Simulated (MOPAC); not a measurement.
# CH4IInO (SMILES O[CH2][InH][I]) at AM1

What is the adiabatic ionisation energy of CH4IInO at AM1? 

The results are computed with MOPAC 23.2.5.

7 further runs of the same task are left out: 1 that didn't finish, 6 set aside as unsound or not needed.

## (1) The structure to begin with

CH4IInO: 8 atoms, total charge 0, spin state singlet. As SMILES, `O[CH2][InH][I]`. All atoms were displaced at random from a relaxed shape. The run starts from this shape.

Bond lengths: O1–C2 1.414 Å, C2–In3 2.153 Å, In3–I4 2.701 Å, O1–H5 0.933 Å, C2–H6 1.091 Å, C2–H7 1.088 Å, In3–H8 1.708 Å. Angles: O1–C2–In3 111.7°, C2–In3–I4 102.6°, O1–C2–H6 112.1°, O1–C2–H7 108.2°, In3–C2–H6 108.2°, In3–C2–H7 110.1°, C2–O1–H5 109.6°, C2–In3–H8 143.9°, I4–In3–H8 113.5°, H6–C2–H7 106.3°.

## (2) A geometry optimisation at AM1

File calc.mop:

```
disp cycles=300 mullik gnorm=0.02 precise ef am1 aux(precision=6) t=10m threads=1
CH4IInO
O[CH2][InH][I]
O     -0.300536 1     1.637165 1    -0.106788 1
C      0.344897 1     0.652692 1     0.676560 1
In     0.372857 1    -1.259086 1    -0.313198 1
I     -1.819651 1    -1.138558 1    -1.885677 1
H     -1.080550 1     1.281598 1    -0.475254 1
H     -0.130061 1     0.526053 1     1.650724 1
H      1.362112 1     0.986523 1     0.873030 1
H      1.224631 1    -2.734388 1    -0.442162 1
```

Started as:

```bash
$ mopac calc.mop
```

calc.out:

```text
MOPAC v23.2.5
AM1 CALCULATION RESULTS
[...]
 *  GNORM      - EXIT WHEN GRADIENT NORM DROPS BELOW 0.020
[...]
           Empirical Formula: C H4 O In I  =     8 atoms
      MOLECULAR POINT GROUP   :   C1
[...]
 CYCLE:     1 TIME:   0.012 TIME LEFT: 10.00M  GRAD.:    96.829 HEAT: -15.96304
[...]
 CYCLE:    55 TIME:   0.004 TIME LEFT:  9.99M  GRAD.:     0.008 HEAT: -26.03081
[...]
     SCF FIELD WAS ACHIEVED
[...]
                              SUM =        -26.03081 KCAL/MOL = FINAL HEAT OF FORMATION
          TOTAL ENERGY            =       -905.77656 EV
          ELECTRONIC ENERGY       =      -2051.68512 EV
          CORE-CORE REPULSION     =       1145.90856 EV
          COSMO AREA              =        139.12 SQUARE ANGSTROMS
          COSMO VOLUME            =        129.96 CUBIC ANGSTROMS
          GRADIENT NORM           =          0.00794          =       0.00281 PER ATOM
          IONIZATION POTENTIAL    =          9.362690 EV
          HOMO LUMO ENERGIES (EV) =         -9.363 -2.395
          NO. OF FILLED LEVELS    =         12
          MOLECULAR WEIGHT        =        273.7665         POINT GROUP:  C1
[...]
                             CARTESIAN COORDINATES
   1    O       -0.031134127     1.958242098     0.207706694
   2    C        0.457560694     0.768307625     0.741222756
   3   In        0.197131601    -1.204703003    -0.404715463
   4    I       -1.826190081    -1.409941114    -2.009062375
   5    H       -0.990224804     1.880241333     0.126915113
   6    H        0.007477167     0.538309701     1.734676711
   7    H        1.563982450     0.894326314     0.806087855
   8    H        1.281567600    -2.466717321    -0.176280228
           Empirical Formula: C H4 O In I  =     8 atoms
      MOLECULAR POINT GROUP   :   C1
[...]
              NET ATOMIC CHARGES AND DIPOLE CONTRIBUTIONS
  ATOM NO.   TYPE          CHARGE      No. of ELECS.   s-Pop       p-Pop
    1          O          -0.290674        6.2907     1.86430     4.42638
    2          C          -0.024917        4.0249     1.24071     2.78421
    3         In          -0.220622        3.2206     1.38927     1.83136
    4          I           0.042483        6.9575     1.96877     4.98875
    5          H           0.206795        0.7932     0.79320
    6          H           0.069821        0.9302     0.93018
    7          H           0.121103        0.8789     0.87890
    8          H           0.096012        0.9040     0.90399
 DIPOLE           X         Y         Z       TOTAL
 POINT-CHG.    -0.073    -0.406     0.736     0.844
 HYBRID         0.136    -0.318     0.464     0.579
 SUM            0.063    -0.725     1.200     1.403
[...]
 * JOB ENDED NORMALLY *
[...]
```

Wall time 0.44 s (1 thread of Intel Xeon Platinum 8259CL at 2.50GHz (Skylake/Cascade Lake), shared host).

The path in brief:

```
step  energy from the first frame kept (eV)  largest force (eV/Å)
   0                                 0.0000                2.4755
   3                                -0.1771                2.9002
   6                                -0.2959                0.2904
   9                                -0.3504                0.2479
  12                                -0.3913                0.2578
  15                                -0.4107                0.1842
  18                                -0.4272                0.0801
  21                                -0.4338                0.0505
  24                                -0.4351                0.0472
  27                                -0.4362                0.0510
  30                                -0.4365                0.0081
  33                                -0.4365                0.0033
  36                                -0.4365                0.0022
  39                                -0.4365                0.0106
  42                                -0.4365                0.0042
  45                                -0.4365                0.0047
  48                                -0.4365                0.0195
  51                                -0.4366                0.0008
  54                                -0.4366                0.0002
```

After the run. Bond lengths: O1–C2 1.393 Å, C2–In3 2.296 Å, In3–I4 2.590 Å, O1–H5 0.966 Å, C2–H6 1.115 Å, C2–H7 1.115 Å, In3–H8 1.680 Å. Angles: O1–C2–In3 120.2°, C2–In3–I4 117.8°, O1–C2–H6 112.1°, O1–C2–H7 105.9°, In3–C2–H6 102.8°, In3–C2–H7 103.8°, C2–O1–H5 108.2°, C2–In3–H8 120.3°, I4–In3–H8 121.9°, H6–C2–H7 111.8°.

## (3) The doublet cation: a structure relaxation at AM1

File ch4iino.mop:

```
DOUBLET DISP UHF GNORM=0.05 CHARGE=1 CYCLES=300 AM1 AUX(PRECISION=6) THREADS=1
CH4IInO

O     -0.031134 +1     1.958242 +1     0.207707 +1
C      0.457561 +1     0.768308 +1     0.741223 +1
In     0.197132 +1    -1.204703 +1    -0.404715 +1
I     -1.826190 +1    -1.409941 +1    -2.009062 +1
H     -0.990225 +1     1.880241 +1     0.126915 +1
H      0.007477 +1     0.538310 +1     1.734677 +1
H      1.563982 +1     0.894326 +1     0.806088 +1
H      1.281568 +1    -2.466717 +1    -0.176280 +1
```

Started as:

```bash
$ mopac ch4iino.mop
```

ch4iino.out:

```text
MOPAC v23.2.5
AM1 CALCULATION RESULTS
[...]
 *  GNORM      - EXIT WHEN GRADIENT NORM DROPS BELOW 0.050
[...]
           Empirical Formula: C H4 O In I  =     8 atoms
      MOLECULAR POINT GROUP   :   C1
[...]
 CYCLE:     1 TIME:   0.008 TIME LEFT:  2.00D  GRAD.:   117.010 HEAT:  178.6033
[...]
 CYCLE:   122 TIME:   0.004 TIME LEFT:  2.00D  GRAD.:     0.095 HEAT:  164.6266
[...]
     SCF FIELD WAS ACHIEVED
[...]
                              SUM =        164.62665 KCAL/MOL = FINAL HEAT OF FORMATION
          TOTAL ENERGY            =       -897.50887 EV
          ELECTRONIC ENERGY       =      -2060.76593 EV
          CORE-CORE REPULSION     =       1163.25706 EV
          COSMO AREA              =        139.73 SQUARE ANGSTROMS
          COSMO VOLUME            =        132.50 CUBIC ANGSTROMS
          GRADIENT NORM           =          0.09467          =       0.03347 PER ATOM
          IONIZATION POTENTIAL    =         14.677446 EV
          ALPHA SOMO LUMO (EV)    =        -14.677 -6.755
          BETA  SOMO LUMO (EV)    =        -15.522 -7.351
          NO. OF ALPHA ELECTRONS  =         12
          NO. OF BETA  ELECTRONS  =         11
          MOLECULAR WEIGHT        =        273.7665         POINT GROUP:  C1
[...]
                             CARTESIAN COORDINATES
   1    O       -0.052404659     1.823317792     0.010762455
   2    C        0.285299768     0.780831190     0.786011938
   3   In        0.287340151    -1.337617051    -0.465106287
   4    I       -1.840980866    -1.278164833    -1.927556583
   5    H       -0.969446930     2.116408287     0.183615193
   6    H       -0.370694672     0.506138952     1.639641497
   7    H        1.399912697     0.724727422     0.897795893
   8    H        1.685583436    -2.066796659     0.130410234
           Empirical Formula: C H4 O In I  =     8 atoms
      MOLECULAR POINT GROUP   :   C1
[...]
              NET ATOMIC CHARGES AND DIPOLE CONTRIBUTIONS
  ATOM NO.   TYPE          CHARGE      No. of ELECS.   s-Pop       p-Pop
    1          O          -0.140118        6.1401     1.85249     4.28763
    2          C          -0.156559        4.1566     1.29282     2.86373
    3         In           0.276290        2.7237     1.42168     1.30203
    4          I           0.220288        6.7797     1.97936     4.80035
    5          H           0.270704        0.7293     0.72930
    6          H           0.158396        0.8416     0.84160
    7          H           0.200739        0.7993     0.79926
    8          H           0.170260        0.8297     0.82974
 DIPOLE           X         Y         Z       TOTAL
 POINT-CHG.     2.884     2.045     4.213     5.500
 HYBRID         0.262     0.824     1.157     1.444
 SUM            3.146     2.870     5.370     6.853
[...]
                    (S**2)  =    0.774937
[...]
 * JOB ENDED NORMALLY *
[...]
```

It took 0.67 s on 1 thread of Intel Xeon Platinum 8259CL at 2.50GHz (Skylake/Cascade Lake), shared host.

The path in brief:

```
step  energy from the first frame kept (eV)  largest force (eV/Å)
   0                                 0.0000                3.6860
   5                                -0.4251                0.5386
  10                                -0.5719                0.5879
  15                                -0.6024                0.0740
  20                                -0.6051                0.0219
  25                                -0.6054                0.0099
  30                                -0.6054                0.0047
  35                                -0.6055                0.0049
  40                                -0.6055                0.0046
  45                                -0.6056                0.0064
  50                                -0.6057                0.0091
  55                                -0.6057                0.0055
  60                                -0.6056                0.0676
  65                                -0.6059                0.0100
  70                                -0.6060                0.0151
  75                                -0.6059                0.0380
  80                                -0.6060                0.0200
  85                                -0.6061                0.0121
  90                                -0.6061                0.0063
  95                                -0.6061                0.0055
 100                                -0.6061                0.0079
 105                                -0.6061                0.0030
 110                                -0.6061                0.0218
 115                                -0.6059                0.0772
 120                                -0.6061                0.0114
 121                                -0.6061                0.0029
```

After the run. Bond lengths: O1–C2 1.342 Å, C2–In3 2.460 Å, In3–I4 2.583 Å, O1–H5 0.978 Å, C2–H6 1.111 Å, C2–H7 1.122 Å, In3–H8 1.686 Å. Angles: O1–C2–In3 112.0°, C2–In3–I4 105.5°, O1–C2–H6 119.2°, O1–C2–H7 110.3°, In3–C2–H6 100.3°, In3–C2–H7 90.4°, C2–O1–H5 111.5°, C2–In3–H8 101.2°, I4–In3–H8 153.3°, H6–C2–H7 119.9°.

## (4) Summary of results

Level: AM1.

| quantity | value |
| --- | --- |
| run 1, AM1: total energy at the end | -33.28667 Eh |
| run 1, AM1: dipole moment | 1.40 D |
| run 1, AM1: HOMO energy | -9.36 eV |
| run 1, AM1: LUMO energy | -2.40 eV |
| run 1, AM1: HOMO–LUMO gap | 6.97 eV |
| run 1, AM1: heat of formation | -26.0 kcal/mol |
| doublet cation: total energy at the end | -32.98284 Eh |
| doublet cation: HOMO energy (over α and β) | -14.68 eV |
| doublet cation: LUMO energy (over α and β) | -7.35 eV |
| doublet cation: heat of formation | 164.6 kcal/mol |
| doublet cation: ⟨S²⟩ | 0.775 |
| adiabatic ionisation energy (to the doublet cation, no zero-point term) | 8.268 eV |

In words: The adiabatic ionisation energy (to the doublet cation, no zero-point term) is 8.27 eV (191 kcal/mol). The optimisation (run 1, AM1) took 54 steps and changed the energy by -0.437 eV. Mulliken charges (run 1, AM1) run from -0.34 on O1 to +0.24 on H5. The optimisation (doublet cation) took 121 steps and changed the energy by -0.606 eV.
